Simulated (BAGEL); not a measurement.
**C3H9Al (trimethylaluminium (TMA)): a chain of runs**

We compute a single-point energy (HF/def2-SV(P)), then the energy (NEVPT2(2,2)/def2-SV(P)), then a single-point energy (CASPT2(2,2)/def2-SV(P)) of C3H9Al (trimethylaluminium (TMA)). 

Program for the calculation: BAGEL 1.2.2.

## 1. The molecule

C3H9Al has 13 atoms, charge 0, and is taken as a singlet. As SMILES, `[CH3][Al]([CH3])[CH3]`. The C3–H9 distance was set to 1.476 Å, away from the relaxed value.

Bond lengths: C1–Al2 1.959 Å, Al2–C3 1.959 Å, Al2–C4 1.959 Å, C1–H5 1.094 Å, C1–H6 1.097 Å, C1–H7 1.094 Å, C3–H8 1.094 Å, C3–H10 1.097 Å, C4–H11 1.094 Å, C4–H12 1.097 Å, C4–H13 1.094 Å. Some angles: C1–Al2–C3 120.0°, C1–Al2–C4 119.9°, C3–Al2–C4 120.0°, Al2–C1–H5 112.7°, Al2–C1–H6 109.9°, Al2–C1–H7 112.7°, Al2–C3–H8 112.6°, Al2–C3–H10 109.9°, Al2–C4–H11 112.7°, Al2–C4–H12 109.9°. A long bond or contact: C3–H9 1.476 Å.

## 2. The energy at HF/def2-SV(P) (density fitting with svp-jkfit) (run 1)

hf.json reads:

```json
{ "bagel" : [

{
  "title" : "molecule",
  "basis" : "def2-sv_p_.json",
  "df_basis" : "svp-jkfit",
  "angstrom" : true,
  "geometry" : [
    { "atom" : "C", "xyz" : [   -0.697529,    2.027232,   -0.854091 ] },
    { "atom" : "Al", "xyz" : [   -0.163259,    0.319532,   -0.057451 ] },
    { "atom" : "C", "xyz" : [    1.017941,    0.295912,    1.504759 ] },
    { "atom" : "C", "xyz" : [   -0.889719,   -1.357498,   -0.761801 ] },
    { "atom" : "H", "xyz" : [    0.059931,    2.806262,   -0.729621 ] },
    { "atom" : "H", "xyz" : [   -1.608789,    2.397932,   -0.368081 ] },
    { "atom" : "H", "xyz" : [   -0.927339,    1.941322,   -1.919941 ] },
    { "atom" : "H", "xyz" : [    1.713521,    1.139832,    1.519539 ] },
    { "atom" : "H", "xyz" : [    1.802660,   -0.950480,    1.607140 ] },
    { "atom" : "H", "xyz" : [    0.423411,    0.366622,    2.424299 ] },
    { "atom" : "H", "xyz" : [   -1.113269,   -1.303668,   -1.831071 ] },
    { "atom" : "H", "xyz" : [   -1.834619,   -1.596688,   -0.257831 ] },
    { "atom" : "H", "xyz" : [   -0.224079,   -2.208968,   -0.594331 ] }
  ]
},
{
  "title" : "hf"
},
{
  "title" : "print",
  "file" : "orbitals.molden",
  "orbitals" : true
}

]}
```

The basis set def2-SV(P) is read from a file made from the Basis Set Exchange's data (not shown).

Started as:

```sh
BAGEL_NUM_THREADS=1 BAGEL hf.json > hf.out
```

Log:

```text
* using 1 threads per process

  ===============================================================
  ===============================================================

  *** Geometry ***

  { "atom" : "C", "xyz" : [     -1.318139,      3.830913,     -1.613998 ] },
  { "atom" : "Al", "xyz" : [     -0.308515,      0.603828,     -0.108567 ] },
  { "atom" : "C", "xyz" : [      1.923630,      0.559193,      2.843582 ] },
  { "atom" : "C", "xyz" : [     -1.681325,     -2.565299,     -1.439595 ] },
  { "atom" : "H", "xyz" : [      0.113253,      5.303067,     -1.378784 ] },
  { "atom" : "H", "xyz" : [     -3.040171,      4.531435,     -0.695572 ] },
  { "atom" : "H", "xyz" : [     -1.752417,      3.668567,     -3.628163 ] },
  { "atom" : "H", "xyz" : [      3.238085,      2.153970,      2.871513 ] },
  { "atom" : "H", "xyz" : [      3.406534,     -1.796147,      3.037054 ] },
  { "atom" : "H", "xyz" : [      0.800131,      0.692815,      4.581261 ] },
  { "atom" : "H", "xyz" : [     -2.103774,     -2.463575,     -3.460223 ] },
  { "atom" : "H", "xyz" : [     -3.466927,     -3.017303,     -0.487230 ] },
  { "atom" : "H", "xyz" : [     -0.423448,     -4.174345,     -1.123123 ] },

  Number of auxiliary basis functions:      515

  Since a DF basis is specified, we compute 2- and 3-index integrals:
    o Being stored without compression. Storage requirement is 0.025 GB

  Number of basis functions:       78
  Number of electrons      :       40

    * METHOD: MOLECULE                             0.26

  *** RHF ***

  === Nuclear Repulsion ===
   149.9414970716

      * DIIS with orbital gradients will be used.

  === RHF iteration (def2-sv_p_.json) ===
      0       -360.31684371          0.01820198           0.06
      1       -360.49785354          0.00804955           0.06
      2       -360.53416066          0.00137304           0.06
      3       -360.53578756          0.00019744           0.06
      4       -360.53581974          0.00007629           0.06
      5       -360.53582555          0.00001323           0.06
      6       -360.53582583          0.00000404           0.06
      7       -360.53582585          0.00000077           0.06
      8       -360.53582585          0.00000022           0.06
      9       -360.53582585          0.00000008           0.06
     10       -360.53582585          0.00000002           0.06
     11       -360.53582585          0.00000001           0.06
    * SCF iteration converged.

    * Permanent dipole moment:
           (    0.117571,    -0.168939,     0.032083) a.u.

    * METHOD: HF                                   0.85

    * METHOD: PRINT                                0.02

  ===============================================================
```

It took 1.3 s on 1 thread of Arm Neoverse V1, shared host; peak memory 0.14 GiB.

## 3. The energy at NEVPT2(2,2)/def2-SV(P) (density fitting with svp-jkfit) (run 2)

input.json reads:

```json
{ "bagel": [

{
  "title": "molecule",
  "basis": "def2-sv_p_.json",
  "df_basis": "svp-jkfit",
  "angstrom": "true",
  "geometry": [
    { "atom": "C", "xyz": [   -0.697529,    2.027232,   -0.854091 ] },
    { "atom": "Al", "xyz": [   -0.163259,    0.319532,   -0.057451 ] },
    { "atom": "C", "xyz": [    1.017941,    0.295912,    1.504759 ] },
    { "atom": "C", "xyz": [   -0.889719,   -1.357498,   -0.761801 ] },
    { "atom": "H", "xyz": [    0.059931,    2.806262,   -0.729621 ] },
    { "atom": "H", "xyz": [   -1.608789,    2.397932,   -0.368081 ] },
    { "atom": "H", "xyz": [   -0.927339,    1.941322,   -1.919941 ] },
    { "atom": "H", "xyz": [    1.713521,    1.139832,    1.519539 ] },
    { "atom": "H", "xyz": [    1.802660,   -0.950480,    1.607140 ] },
    { "atom": "H", "xyz": [    0.423411,    0.366622,    2.424299 ] },
    { "atom": "H", "xyz": [   -1.113269,   -1.303668,   -1.831071 ] },
    { "atom": "H", "xyz": [   -1.834619,   -1.596688,   -0.257831 ] },
    { "atom": "H", "xyz": [   -0.224079,   -2.208968,   -0.594331 ] }
  ]
},
{
  "title": "hf",
  "charge": 0
},
{
  "title": "nevpt2",
  "nstate": 1,
  "nact": 2,
  "nclosed": 19,
  "charge": 0,
  "active": [18, 23],
  "maxiter": 200,
  "natocc": "true",
  "ncore": 8
},
{
  "title": "print",
  "file": "orbitals.molden",
  "orbitals": "true"
}

]}
```

The basis set def2-SV(P) is read from a file made from the Basis Set Exchange's data (not shown).

Started as:

```sh
BAGEL_NUM_THREADS=1 BAGEL input.json > input.out
```

Log:

```text
* using 1 threads per process

  ===============================================================
  ===============================================================

  *** Geometry ***

  { "atom" : "C", "xyz" : [     -1.318139,      3.830913,     -1.613998 ] },
  { "atom" : "Al", "xyz" : [     -0.308515,      0.603828,     -0.108567 ] },
  { "atom" : "C", "xyz" : [      1.923630,      0.559193,      2.843582 ] },
  { "atom" : "C", "xyz" : [     -1.681325,     -2.565299,     -1.439595 ] },
  { "atom" : "H", "xyz" : [      0.113253,      5.303067,     -1.378784 ] },
  { "atom" : "H", "xyz" : [     -3.040171,      4.531435,     -0.695572 ] },
  { "atom" : "H", "xyz" : [     -1.752417,      3.668567,     -3.628163 ] },
  { "atom" : "H", "xyz" : [      3.238085,      2.153970,      2.871513 ] },
  { "atom" : "H", "xyz" : [      3.406534,     -1.796147,      3.037054 ] },
  { "atom" : "H", "xyz" : [      0.800131,      0.692815,      4.581261 ] },
  { "atom" : "H", "xyz" : [     -2.103774,     -2.463575,     -3.460223 ] },
  { "atom" : "H", "xyz" : [     -3.466927,     -3.017303,     -0.487230 ] },
  { "atom" : "H", "xyz" : [     -0.423448,     -4.174345,     -1.123123 ] },

  Number of auxiliary basis functions:      515

  Since a DF basis is specified, we compute 2- and 3-index integrals:
    o Being stored without compression. Storage requirement is 0.025 GB

  Number of basis functions:       78
  Number of electrons      :       40

    * METHOD: MOLECULE                             0.26

  *** RHF ***

  === Nuclear Repulsion ===
   149.9414970716

      * DIIS with orbital gradients will be used.

  === RHF iteration (def2-sv_p_.json) ===
      0       -360.31684371          0.01820198           0.06
      1       -360.49785354          0.00804955           0.06
      2       -360.53416066          0.00137304           0.06
      3       -360.53578756          0.00019744           0.06
      4       -360.53581974          0.00007629           0.06
      5       -360.53582555          0.00001323           0.06
      6       -360.53582583          0.00000404           0.06
      7       -360.53582585          0.00000077           0.06
      8       -360.53582585          0.00000022           0.06
      9       -360.53582585          0.00000008           0.06
     10       -360.53582585          0.00000002           0.06
     11       -360.53582585          0.00000001           0.06
    * SCF iteration converged.

    * Permanent dipole moment:
           (    0.117571,    -0.168939,     0.032083) a.u.

    * METHOD: HF                                   0.85

    * freezing 8 orbitals
  ---------------------------
      CASSCF calculation
  ---------------------------

    ==== Active orbitals : =====
         Orbital 18
         Orbital 23
    ============================

    * nstate   :      1
    * nclosed  :     19
    * nact     :      2
    * nvirt    :     57
  === CASSCF iteration (def2-sv_p_.json) ===

    * Using the second-order algorithm

      0  0      -360.53678519     2.21e-04      0.02

      1  0      -360.55944110     1.80e-03      0.25

      2  0      -360.56289002     2.59e-04      0.30

      3  0      -360.56296150     5.63e-05      0.30

      4  0      -360.56296312     1.21e-05      0.31

      5  0      -360.56296317     2.84e-06      0.31

      6  0      -360.56296317     6.98e-07      0.30

      7  0      -360.56296317     1.73e-07      0.29

      8  0      -360.56296317     4.31e-08      0.27

      9  0      -360.56296317     1.07e-08      0.26

     10  0      -360.56296317     2.66e-09      0.22

    * Second-order optimization converged. *

     guess   0:   closed 1.                   open ..

  === FCI iteration ===

      0  0      -360.53512576     8.16e-02      0.00
      1  0      -360.56295938     7.78e-04      0.00
      2  0 *    -360.56296317     5.73e-16      0.00

     * ci vector, state   0, <S^2> = 0.0000
       2.     0.9857637272
       .2    -0.1681364748

  === DF-NEVPT2 calculation ===

    * 3-index integral transformation done
    * assembly done

      NEVPT2 correlation energy:   -0.4225817921      0.15

          (+0)     -0.3772610167
          (+0)'    -0.0150161350
          (+1)     -0.0046481560
          (+1)'    -0.0000000000
          (+2)     -0.0003531133
          (-1)     -0.0221748127
          (-1)'     0.0000000000
          (-2)     -0.0031285583

      NEVPT2 total energy:       -360.9855449622

    * METHOD: NEVPT2                               3.24

    * METHOD: PRINT                                0.02

  ===============================================================
```

Wall time 4.5 s (1 thread of Arm Neoverse V1, shared host); peak memory 0.14 GiB.

## 4. The energy at CASPT2(2,2)/def2-SV(P) (density fitting with svp-jkfit) (run 3)

input.json reads:

```json
{ "bagel": [

{
  "title": "molecule",
  "basis": "def2-sv_p_.json",
  "df_basis": "svp-jkfit",
  "angstrom": "true",
  "geometry": [
    { "atom": "C", "xyz": [      -0.697529,       2.027232,      -0.854091 ] },
    { "atom": "Al", "xyz": [      -0.163259,       0.319532,      -0.057451 ] },
    { "atom": "C", "xyz": [       1.017941,       0.295912,       1.504759 ] },
    { "atom": "C", "xyz": [      -0.889719,      -1.357498,      -0.761801 ] },
    { "atom": "H", "xyz": [       0.059931,       2.806262,      -0.729621 ] },
    { "atom": "H", "xyz": [      -1.608789,       2.397932,      -0.368081 ] },
    { "atom": "H", "xyz": [      -0.927339,       1.941322,      -1.919941 ] },
    { "atom": "H", "xyz": [       1.713521,       1.139832,       1.519539 ] },
    { "atom": "H", "xyz": [       1.802660,      -0.950480,       1.607140 ] },
    { "atom": "H", "xyz": [       0.423411,       0.366622,       2.424299 ] },
    { "atom": "H", "xyz": [      -1.113269,      -1.303668,      -1.831071 ] },
    { "atom": "H", "xyz": [      -1.834619,      -1.596688,      -0.257831 ] },
    { "atom": "H", "xyz": [      -0.224079,      -2.208968,      -0.594331 ] }
  ]
},

{
  "title": "hf"
},

{
  "title": "casscf",
  "nstate": 1,
  "nact": 2,
  "nclosed": 19,
  "active": [18, 23],
  "maxiter": 200,
  "natocc": "true"
},

{
  "title": "print",
  "file": "orbitals.molden",
  "orbitals": "true"
},

{
  "title": "smith",
  "method": "caspt2",
  "ms": "true",
  "xms": "true",
  "sssr": "true",
  "shift": 0.2,
  "shift_imag": "true",
  "ncore": 8
}

]}
```

The basis set def2-SV(P) is read from a file made from the Basis Set Exchange's data (not shown).

Started as:

```sh
BAGEL_NUM_THREADS=1 BAGEL input.json > input.out
```

Log:

```text
* using 1 threads per process

  ===============================================================
  ===============================================================

  *** Geometry ***

  { "atom" : "C", "xyz" : [     -1.318139,      3.830913,     -1.613998 ] },
  { "atom" : "Al", "xyz" : [     -0.308515,      0.603828,     -0.108567 ] },
  { "atom" : "C", "xyz" : [      1.923630,      0.559193,      2.843582 ] },
  { "atom" : "C", "xyz" : [     -1.681325,     -2.565299,     -1.439595 ] },
  { "atom" : "H", "xyz" : [      0.113253,      5.303067,     -1.378784 ] },
  { "atom" : "H", "xyz" : [     -3.040171,      4.531435,     -0.695572 ] },
  { "atom" : "H", "xyz" : [     -1.752417,      3.668567,     -3.628163 ] },
  { "atom" : "H", "xyz" : [      3.238085,      2.153970,      2.871513 ] },
  { "atom" : "H", "xyz" : [      3.406534,     -1.796147,      3.037054 ] },
  { "atom" : "H", "xyz" : [      0.800131,      0.692815,      4.581261 ] },
  { "atom" : "H", "xyz" : [     -2.103774,     -2.463575,     -3.460223 ] },
  { "atom" : "H", "xyz" : [     -3.466927,     -3.017303,     -0.487230 ] },
  { "atom" : "H", "xyz" : [     -0.423448,     -4.174345,     -1.123123 ] },

  Number of auxiliary basis functions:      515

  Since a DF basis is specified, we compute 2- and 3-index integrals:
    o Being stored without compression. Storage requirement is 0.025 GB

  Number of basis functions:       78
  Number of electrons      :       40

    * METHOD: MOLECULE                             0.26

  *** RHF ***

  === Nuclear Repulsion ===
   149.9414970716

      * DIIS with orbital gradients will be used.

  === RHF iteration (def2-sv_p_.json) ===
      0       -360.31684371          0.01820198           0.06
      1       -360.49785354          0.00804955           0.06
      2       -360.53416066          0.00137304           0.06
      3       -360.53578756          0.00019744           0.06
      4       -360.53581974          0.00007629           0.06
      5       -360.53582555          0.00001323           0.06
      6       -360.53582583          0.00000404           0.06
      7       -360.53582585          0.00000077           0.06
      8       -360.53582585          0.00000022           0.06
      9       -360.53582585          0.00000008           0.06
     10       -360.53582585          0.00000002           0.06
     11       -360.53582585          0.00000001           0.06
    * SCF iteration converged.

    * Permanent dipole moment:
           (    0.117571,    -0.168939,     0.032083) a.u.

    * METHOD: HF                                   0.85

  ---------------------------
      CASSCF calculation
  ---------------------------

    ==== Active orbitals : =====
         Orbital 18
         Orbital 23
    ============================

    * nstate   :      1
    * nclosed  :     19
    * nact     :      2
    * nvirt    :     57
  === CASSCF iteration (def2-sv_p_.json) ===

    * Using the second-order algorithm

      0  0      -360.53678519     2.21e-04      0.02

      1  0      -360.55944110     1.80e-03      0.25

      2  0      -360.56289002     2.59e-04      0.31

      3  0      -360.56296150     5.63e-05      0.31

      4  0      -360.56296312     1.21e-05      0.31

      5  0      -360.56296317     2.84e-06      0.31

      6  0      -360.56296317     6.98e-07      0.32

      7  0      -360.56296317     1.73e-07      0.31

      8  0      -360.56296317     4.31e-08      0.27

      9  0      -360.56296317     1.07e-08      0.26

     10  0      -360.56296317     2.66e-09      0.22

    * Second-order optimization converged. *

     guess   0:   closed 1.                   open ..

  === FCI iteration ===

      0  0      -360.53512576     8.16e-02      0.00
      1  0      -360.56295938     7.78e-04      0.00
      2  0 *    -360.56296317     5.73e-16      0.00

     * ci vector, state   0, <S^2> = 0.0000
       2.     0.9857637272
       .2    -0.1681364748

    * METHOD: CASSCF                               3.04

    * METHOD: PRINT                                0.02

  === SMITH program ===

    * freezing 8 orbitals

    * Approximate memory requirement for SMITH calulation per MPI process:
      o Storage requirement for T-amplitude, lambda, and residual is 0.02 GB
      o Storage requirement for MO integrals is 0.00 GB
    * Calculating and saving rdm4f

    * Zeroth order energy : state  0       -0.8665270650

    * CASPT2 iteration is performed using orthogonal basis

      -------------------------------------------  CASPT2 iteration  ---------------------------------------------------
       #      aibj      arbs      arbi      airj      risj      airs      arst      rist         Etot      error   time
      ------------------------------------------------------------------------------------------------------------------

       0  -0.37548  -0.00385  -0.02269  -0.00497  -0.00050  -0.01326  -0.00000   0.00000   -0.4207590  0.0012131   0.08
       1  -0.37559  -0.00388  -0.02277  -0.00504  -0.00054  -0.01356  -0.00000  -0.00000   -0.4213833  0.0002187   0.07
       2  -0.37560  -0.00389  -0.02276  -0.00505  -0.00054  -0.01357  -0.00000  -0.00000   -0.4214075  0.0000442   0.07
       3  -0.37560  -0.00389  -0.02276  -0.00505  -0.00054  -0.01357  -0.00000  -0.00000   -0.4214083  0.0000090   0.07
       4  -0.37560  -0.00389  -0.02276  -0.00505  -0.00054  -0.01357   0.00000  -0.00000   -0.4214083  0.0000017   0.08
       5  -0.37560  -0.00389  -0.02276  -0.00505  -0.00054  -0.01357  -0.00000  -0.00000   -0.4214083  0.0000003   0.08

      ------------------------------------------------------------------------------------------------------------------

    * CASPT2 energy : state  0     -360.9870375134
        w/o shift correction       -360.9843715004
        reference weight              0.8639167516

    * METHOD: SMITH                                0.65

  ===============================================================
```

It took 5.1 s on 1 thread of Arm Neoverse V1, shared host; peak memory 0.17 GiB.

## 5. What came out

| quantity | value |
| --- | --- |
| run 1, HF/def2-SV(P): total energy | -360.53583 Eh |
| run 1, HF/def2-SV(P): dipole moment | 0.53 D |
| run 1, HF/def2-SV(P): HOMO energy | -10.63 eV |
| run 1, HF/def2-SV(P): LUMO energy | 2.39 eV |
| run 1, HF/def2-SV(P): HOMO–LUMO gap | 13.03 eV |
| run 2, NEVPT2(2,2)/def2-SV(P): total energy | -360.98554 Eh |
| run 3, CASPT2(2,2)/def2-SV(P): total energy | -360.98704 Eh |
